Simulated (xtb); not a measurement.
**C2H7NPSi+ (SMILES C#C[SiH]([NH3+])P) at GFN1-xTB**

Aim: the vertical ionisation energy of C2H7NPSi+ at GFN1-xTB, from 2 runs. 

The results are computed with xtb 6.7.1.

3 further runs of the same task are left out: 3 set aside as unsound or not needed.

## (1) Starting point

The species is C2H7NPSi+ (12 atoms), meant as a singlet with charge +1. As SMILES, `C#C[SiH]([NH3+])P`. The shape is that of a GFN2-xTB optimisation. This is one conformer, not always the lowest.

Bond lengths: C1–C2 1.205 Å, C2–Si3 1.839 Å, Si3–N4 2.014 Å, Si3–P5 2.232 Å, C1–H6 1.054 Å, Si3–H7 1.459 Å, N4–H8 1.021 Å, N4–H9 1.020 Å, N4–H10 1.019 Å, P5–H11 1.398 Å, P5–H12 1.398 Å. Some angles: C1–C2–Si3 175.5°, C2–Si3–N4 95.0°, C2–Si3–P5 115.9°, N4–Si3–P5 111.3°, C2–C1–H6 178.8°, C2–Si3–H7 112.9°, N4–Si3–H7 95.4°, P5–Si3–H7 120.8°, Si3–N4–H8 110.2°, Si3–N4–H9 111.3°.

## (2) Energy and gradient at GFN1-xTB

File xcontrol:

```
$chrg 1
$spin 0
$end
```

File start.xyz:

```xyz
12

C     -0.85510000     2.59567000     0.72322000
C     -0.42824000     1.61894000     0.16197000
Si     0.12914000     0.15407000    -0.80076000
N      1.14014000    -0.68330000     0.72604000
P     -1.48549000    -1.19739000    -1.54165000
H     -1.21322000     3.44751000     1.23046000
H      1.30949000     0.42546000    -1.61426000
H      1.83752000    -0.03083000     1.08615000
H      0.51860000    -0.91290000     1.50122000
H      1.62861000    -1.53525000     0.45259000
H     -0.65586000    -2.31648000    -1.65806000
H     -1.92561000    -1.56550000    -0.26693000
```

Started as:

```sh
$ xtb start.xyz --gfn 1 --grad -I xcontrol --parallel 1 | tee xtb.out
```

What it wrote, shortened:

```text
* xtb version 6.7.1
[...]
          :  # basis functions                  46          :
[...]
          :  # electrons                        28          :
[...]
          :  Hamiltonian                  GFN1-xTB          :
[...]
          :  net charge                          1          :
          :  unpaired electrons                  0          :
[...]
   *** convergence criteria satisfied after 11 iterations ***
[...]
         ::                     SUMMARY                     ::
         :::::::::::::::::::::::::::::::::::::::::::::::::::::
         :: total energy             -15.241306635000 Eh    ::
         :: gradient norm              0.035266372806 Eh/a0 ::
         :: HOMO-LUMO gap              4.239555936179 eV    ::
         ::.................................................::
         :: SCC energy               -15.470428411203 Eh    ::
         :: -> electrostatic           0.099014919908 Eh    ::
         :: repulsion energy           0.234100245710 Eh    ::
         :: dispersion energy         -0.004978469507 Eh    ::
         :: halogen bond corr.         0.000000000000 Eh    ::
         :: add. restraining           0.000000000000 Eh    ::
         :: total charge               1.000000000000 e     ::
         :::::::::::::::::::::::::::::::::::::::::::::::::::::
[...]
        14        2.0000           -0.5799691             -15.7818 (HOMO)
        15                         -0.4241683             -11.5422 (LUMO)
[...]
     #   Z sym  total        # sym  WBO       # sym  WBO       # sym  WBO
 ---------------------------------------------------------------------------
     1   6 C    3.962 --     2 C    2.770     6 H    0.971     3 Si   0.188
     2   6 C    3.960 --     1 C    2.770     3 Si   1.099
     3  14 Si   4.255 --     5 P    1.214     2 C    1.099     7 H    0.901
                             4 N    0.633     1 C    0.188
     4   7 N    3.403 --    10 H    0.909     9 H    0.907     8 H    0.905
                             3 Si   0.633
     5  15 P    3.173 --     3 Si   1.214    11 H    0.911    12 H    0.909
     6   1 H    0.985 --     1 C    0.971
     7   1 H    0.994 --     3 Si   0.901
     8   1 H    0.933 --     4 N    0.905
     9   1 H    0.941 --     4 N    0.907
    10   1 H    0.935 --     4 N    0.909
    11   1 H    0.991 --     5 P    0.911
[...]
          | TOTAL ENERGY              -15.241306635000 Eh   |
          | GRADIENT NORM               0.035266372806 Eh/α |
          | HOMO-LUMO GAP               4.239555936179 eV   |
           -------------------------------------------------
[...]
```

Standard error:

```text
normal termination of xtb
```

Run time: 0.034 s. Hardware: 1 thread of Intel Xeon 6975P-C (Granite Rapids), shared host.

## (3) Doublet [C2H7NPSi]2+ at the same level

File xtb.inp:

```
$chrg 2
$spin 1
$end
```

File start.xyz:

```xyz
12

C     -0.855100     2.595670     0.723220
C     -0.428240     1.618940     0.161970
Si     0.129140     0.154070    -0.800760
N      1.140140    -0.683300     0.726040
P     -1.485490    -1.197390    -1.541650
H     -1.213220     3.447510     1.230460
H      1.309490     0.425460    -1.614260
H      1.837520    -0.030830     1.086150
H      0.518600    -0.912900     1.501220
H      1.628610    -1.535250     0.452590
H     -0.655860    -2.316480    -1.658060
H     -1.925610    -1.565500    -0.266930
```

Started as:

```sh
$ xtb start.xyz --grad --json -I xtb.inp --gfn 1 > xtb.out
```

What it wrote, shortened:

```text
* xtb version 6.7.1
[...]
          :  # basis functions                  46          :
[...]
          :  # electrons                        27          :
[...]
          :  Hamiltonian                  GFN1-xTB          :
[...]
          :  net charge                          2          :
          :  unpaired electrons                  1          :
[...]
   *** convergence criteria satisfied after 16 iterations ***
[...]
         ::                     SUMMARY                     ::
         :::::::::::::::::::::::::::::::::::::::::::::::::::::
         :: total energy             -14.550669313193 Eh    ::
         :: gradient norm              0.067552293029 Eh/a0 ::
         :: HOMO-LUMO gap              4.866932007550 eV    ::
         ::.................................................::
         :: SCC energy               -14.779791089396 Eh    ::
         :: -> electrostatic           0.359122473136 Eh    ::
         :: repulsion energy           0.234100245710 Eh    ::
         :: dispersion energy         -0.004978469507 Eh    ::
         :: halogen bond corr.         0.000000000000 Eh    ::
         :: add. restraining           0.000000000000 Eh    ::
         :: total charge               2.000000000000 e     ::
         :::::::::::::::::::::::::::::::::::::::::::::::::::::
[...]
        14        1.0003           -0.7998265             -21.7644 (HOMO)
        15                         -0.6209700             -16.8975 (LUMO)
[...]
          | TOTAL ENERGY              -14.550669313193 Eh   |
          | GRADIENT NORM               0.067552293029 Eh/α |
          | HOMO-LUMO GAP               4.866932007550 eV   |
           -------------------------------------------------
[...]
```

Standard error:

```text
normal termination of xtb
```

It took 0.034 s on 1 thread of Intel Xeon 6975P-C (Granite Rapids), shared host.

## (4) Results

At GFN1-xTB:

```
                                            quantity          value
                     singlet C2H7NPSi+: total energy   -15.24131 Eh
                      singlet C2H7NPSi+: HOMO energy      -15.78 eV
                      singlet C2H7NPSi+: LUMO energy      -11.54 eV
                    singlet C2H7NPSi+: HOMO–LUMO gap        4.24 eV
                singlet C2H7NPSi+: dispersion energy  -13.07 kJ/mol
         singlet C2H7NPSi+: largest force on an atom     1.333 eV/Å
                  doublet [C2H7NPSi]2+: total energy   -14.55067 Eh
   doublet [C2H7NPSi]2+: HOMO energy (partly filled)      -21.76 eV
                   doublet [C2H7NPSi]2+: LUMO energy      -16.90 eV
             doublet [C2H7NPSi]2+: dispersion energy  -13.07 kJ/mol
      doublet [C2H7NPSi]2+: largest force on an atom     2.421 eV/Å
vertical ionisation energy (to the doublet dication)      18.793 eV
```

Removing an electron at fixed nuclei costs 18.79 eV (1813 kJ/mol). The largest force (singlet C2H7NPSi+) is 1.33 eV/Å: the shape isn't a stationary point for this species at this level. xTB total energies overstate such differences by several eV unless an empirical shift is taken off; none is applied here. Mulliken charges (singlet C2H7NPSi+) run from -0.36 on N4 to +0.42 on Si3. Mulliken charges (doublet [C2H7NPSi]2+) run from -0.37 on N4 to +0.60 on Si3.
